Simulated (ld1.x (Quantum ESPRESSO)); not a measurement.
**Pd: generating and testing an ultrasoft potential**

Task: generate the file, and judge it by its errors in other configurations, its logarithmic derivatives, its ghosts and its cutoff.

Method: ld1.x (Quantum ESPRESSO) 7.5, PBEsol, scalar-relativistic.

### 1 The atom and the settings

The settings as typed:

* element: palladium (Pd, Z = 46)
* type: ultrasoft
* frozen core: [Ar] 3d10
* valence charge: 18
* reference configuration: 4s2 4p6 4d8 5s0 5p0 (charge +2)
* partial waves: 4s (bound): rcut 1.35, rcutus 1.45 bohr; 5s (bound, empty): rcut 1.35, rcutus 1.45 bohr; 4p (bound): rcut 1.35, rcutus 1.70 bohr; 5p (bound, empty): rcut 1.35, rcutus 1.70 bohr; 4d (bound): rcut 0.90, rcutus 1.20 bohr; 4d channel at -0.5 Ry: rcut 0.90, rcutus 1.20 bohr
* local potential: all-electron potential smoothed inside 1.40 bohr (lloc = -1)
* core correction: not asked for
* augmentation charge: PSQ, inside the norm-conserving radii

An earlier all-electron run gives the scale for the radii.

All-electron outer shells of the reference configuration (PBEsol, scalar-relativistic, ld1.x):

```
shell  level (eV)  outermost node (bohr)  outermost maximum (bohr)
   3d     -351.02                      –                      0.28
   4s     -110.38                   0.45                      0.85
   4p      -76.03                   0.46                      0.91
   4d      -27.32                   0.45                      1.07
   5s      -20.16                   1.13                      2.27
   5p      -13.92                   1.26                      2.74
   4f       -3.89                      –                      6.03
```

### 2 Generation

Pd.in

```
 &input
   title='Pd', zed=46., rel=1, dft='PBESOL', iswitch=3,
   config='[Kr] 4d8 5s0 5p0',
   nld=3, rlderiv=1.85, eminld=-10.0, emaxld=5.0, deld=0.04
 /
 &inputp
   pseudotype=3, tm=.true., lloc=-1, rcloc=1.40,
   nlcc=.false.,
   which_augfun='PSQ', rmatch_augfun_nc=.true.,
   file_pseudopw='Pd.UPF', file_wfcaegen='ae.wfc', file_wfcncgen='nc.wfc', file_beta='beta', file_chi='chi', file_wfcusgen='us.wfc'
 /
6
4S  1  0   2.00   0.00  1.35  1.45  0.0
5S  2  0   0.00   0.00  1.35  1.45  0.0
4P  2  1   6.00   0.00  1.35  1.70  0.0
5P  3  1   0.00   0.00  1.35  1.70  0.0
4D  3  2   8.00   0.00  0.90  1.20  0.0
4D  3  2   0.00  -0.50  0.90  1.20  0.0
 &test
   configts(1)='4s2 4p6 4d8 5s0 5p0'
 /
```

Run with:

```bash
ld1.x < Pd.in > Pd.out
```

The output, Pd.out (without the banner and most projector matrices):

```text
     Program LD1 v.7.5
     --------------------------- All-electron run ----------------------------

     Pd
     scalar relativistic calculation

     atomic number is 46.00
     dft =PBESOL   lsd =0 sic =0 latt =0  beta=0.20 tr2=1.0E-14
     Exchange-correlation= PBESOL
                           (   1   4  10   8   0   0   0)
     mesh =1235 r(mesh) =  99.12271 a.u. xmin = -7.00 dx = 0.01250
     1 Ry =  13.60569312 eV, c = 137.03599908

     n l     nl                  e(Ry)          e(Ha)          e(eV)
     1 0     1S 1( 2.00)     -1777.0470      -888.5235    -24177.9555
     2 0     2S 1( 2.00)      -261.0694      -130.5347     -3552.0301
     2 1     2P 1( 6.00)      -234.2981      -117.1490     -3187.7879
     3 0     3S 1( 2.00)       -48.5809       -24.2904      -660.9762
     3 1     3P 1( 6.00)       -39.7831       -19.8915      -541.2763
     4 0     4S 1( 2.00)        -8.1131        -4.0566      -110.3848
     4 1     4P 1( 6.00)        -5.5881        -2.7941       -76.0303
     3 2     3D 1(10.00)       -25.7996       -12.8998      -351.0217
     4 2     4D 1( 8.00)        -2.0079        -1.0040       -27.3195
     5 0     5S 1( 0.00)        -1.4821        -0.7411       -20.1657
     5 1     5P 1( 0.00)        -1.0234        -0.5117       -13.9240

     final scf error:  8.4E-15 reached in  21 iterations

     Etot =  -10084.666889 Ry,   -5042.333444 Ha, -137208.882938 eV

     Ekin =   10459.803481 Ry,    5229.901740 Ha,  142312.876288 eV
     Encl =  -24294.544086 Ry,  -12147.272043 Ha, -330544.111399 eV
     Eh   =    4031.323491 Ry,    2015.661746 Ha,   54848.950302 eV
     Exc  =    -281.249775 Ry,    -140.624887 Ha,   -3826.598129 eV

     normalization and overlap integrals

     s(1S/1S) =  1.000000  <r> =   0.0319  <r2> =    0.0014  r(max) =   0.0207
     s(2S/2S) =  1.000000  <r> =   0.1384  <r2> =    0.0226  r(max) =   0.1175
     s(2P/2P) =  1.000000  <r> =   0.1207  <r2> =    0.0178  r(max) =   0.0938
     s(3S/3S) =  1.000000  <r> =   0.3796  <r2> =    0.1648  r(max) =   0.3401
     s(3P/3P) =  1.000000  <r> =   0.3789  <r2> =    0.1668  r(max) =   0.3358
     s(4S/4S) =  1.000000  <r> =   0.9423  <r2> =    1.0061  r(max) =   0.8469
     s(4P/4P) =  1.000000  <r> =   1.0333  <r2> =    1.2228  r(max) =   0.9129
     s(3D/3D) =  1.000000  <r> =   0.3577  <r2> =    0.1527  r(max) =   0.2819
     s(4D/4D) =  1.000000  <r> =   1.3724  <r2> =    2.2540  r(max) =   1.0740
     s(5S/5S) =  1.000000  <r> =   2.5843  <r2> =    7.5230  r(max) =   2.2736
     s(5P/5P) =  1.000000  <r> =   3.1381  <r2> =   11.1233  r(max) =   2.7425

     ------------------------ End of All-electron run ------------------------

     --------------------- Generating US pseudopotential ---------------------

      Generating local potential from pseudized AE potential:
      Matching radius rcloc =   1.4000

      Local pseudo, rcloc= 1.414 Estimated cut-off energy=    12.07 Ry
      Wfc-us  4S rcutus= 1.450  Estimated cut-off energy=    25.87 Ry
      Wfc-us  5S rcutus= 1.450  Estimated cut-off energy=    51.74 Ry
      Wfc-us  4P rcutus= 1.684  Estimated cut-off energy=    30.24 Ry
      Wfc-us  5P rcutus= 1.684  Estimated cut-off energy=    56.50 Ry
      Wfc-us  4D rcutus= 1.187  Estimated cut-off energy=    79.63 Ry
      Wfc-us  4D rcutus= 1.187  Estimated cut-off energy=    83.10 Ry

     Q pseudized with Bessel functions
     Expected ecutrho=     479.2297 due to l1=  2   l2=  2

     ------------------- End of pseudopotential generation -------------------

     [... the all-electron block is printed once more ...]


     Computing logarithmic derivative in   1.84989
     Message from routine run_pseudo:
     Warning: convergence not achieved
     Computing logarithmic derivative in   1.84989
     Computing the partial wave expansion
     R is outside the sphere for l=    0 j= 0.00
     R is outside the sphere for l=    0 j= 0.00
     R is outside the sphere for l=    1 j= 0.00
     R is outside the sphere for l=    1 j= 0.00
     R is outside the sphere for l=    2 j= 0.00
     R is outside the sphere for l=    2 j= 0.00

     ---------------------- Testing the pseudopotential ----------------------

     Pd
     scalar relativistic calculation

     atomic number is 46.00   valence charge is 18.00
     dft =PBESOL   lsd =0 sic =0 latt =0  beta=0.20 tr2=1.0E-14
     mesh =1235 r(mesh) =  99.12271 xmin = -7.00 dx = 0.01250

     n l     nl             e AE (Ry)        e PS (Ry)    De AE-PS (Ry)
     1 0     4S   1( 2.00)       -8.11313       -8.11313       -0.00000
     2 1     4P   1( 6.00)       -5.58812       -5.58812       -0.00000
     3 2     4D   1( 8.00)       -2.00795       -2.00796        0.00001
     2 0     5S   1( 0.00)       -1.48215       -1.48214       -0.00001
     3 1     5P   1( 0.00)       -1.02340       -1.02339       -0.00001

     eps = 2.2E-12  iter =201

     Etot =  -10084.666889 Ry,   -5042.333444 Ha, -137208.882938 eV
     Etotps =  -253.172420 Ry,    -126.586210 Ha,   -3444.586249 eV

     Ekin =      91.283775 Ry,      45.641887 Ha,    1241.979023 eV
     Encl =    -519.890798 Ry,    -259.945399 Ha,   -7073.474658 eV
     Ehrt =     194.577234 Ry,      97.288617 Ha,    2647.358138 eV
     Ecxc =     -23.393323 Ry,     -11.696662 Ha,    -318.282375 eV
     Epseu=       4.250693 Ry,       2.125346 Ha,      57.833623 eV

     ---------------------- End of pseudopotential test ----------------------
```

Run time: 4.9 s. Hardware: 1 thread of Neoverse-V1, shared host. This counts the later configuration tests of the new file too.

All-electron and pseudo partial waves u(r) = r·R(r), from the program's wave files:

```
r (bohr)    4s AE   4s PS    5s AE    5s PS
   0.085   0.4271  0.2919  -0.1474  -0.1728
   0.170  -0.0848  0.5703   0.0327  -0.3322
   0.255  -0.6266  0.8227   0.2160  -0.4661
   0.340  -0.5697  1.0384   0.1834  -0.5654
   0.425  -0.1550  1.2095   0.0268  -0.6245
   0.510   0.3336  1.3309  -0.1462  -0.6419
   0.595   0.7414  1.4011  -0.2764  -0.6199
   0.680   1.0168  1.4216  -0.3442  -0.5638
   0.765   1.1630  1.3972  -0.3518  -0.4810
   0.850   1.2048  1.3347  -0.3111  -0.3796
   0.935   1.1729  1.2430  -0.2364  -0.2675
   1.020   1.0944  1.1315  -0.1408  -0.1515
   1.105   0.9907  1.0095  -0.0352  -0.0365
   1.190   0.8771  0.8855   0.0728   0.0741
   1.275   0.7634  0.7662   0.1774   0.1784
   1.360   0.6557  0.6561   0.2751   0.2753
   1.445   0.5574  0.5574   0.3636   0.3636
   1.530   0.4698  0.4698   0.4419   0.4419
   1.615   0.3933  0.3933   0.5095   0.5095
   1.700   0.3273  0.3273   0.5665   0.5665
   1.785   0.2711  0.2711   0.6133   0.6133
   1.870   0.2237  0.2237   0.6504   0.6504
   1.955   0.1838  0.1838   0.6787   0.6787
   2.040   0.1507  0.1507   0.6988   0.6988
   2.125   0.1231  0.1231   0.7117   0.7117
   2.210   0.1004  0.1004   0.7182   0.7182
```

(Continued in part 2 of 2.)
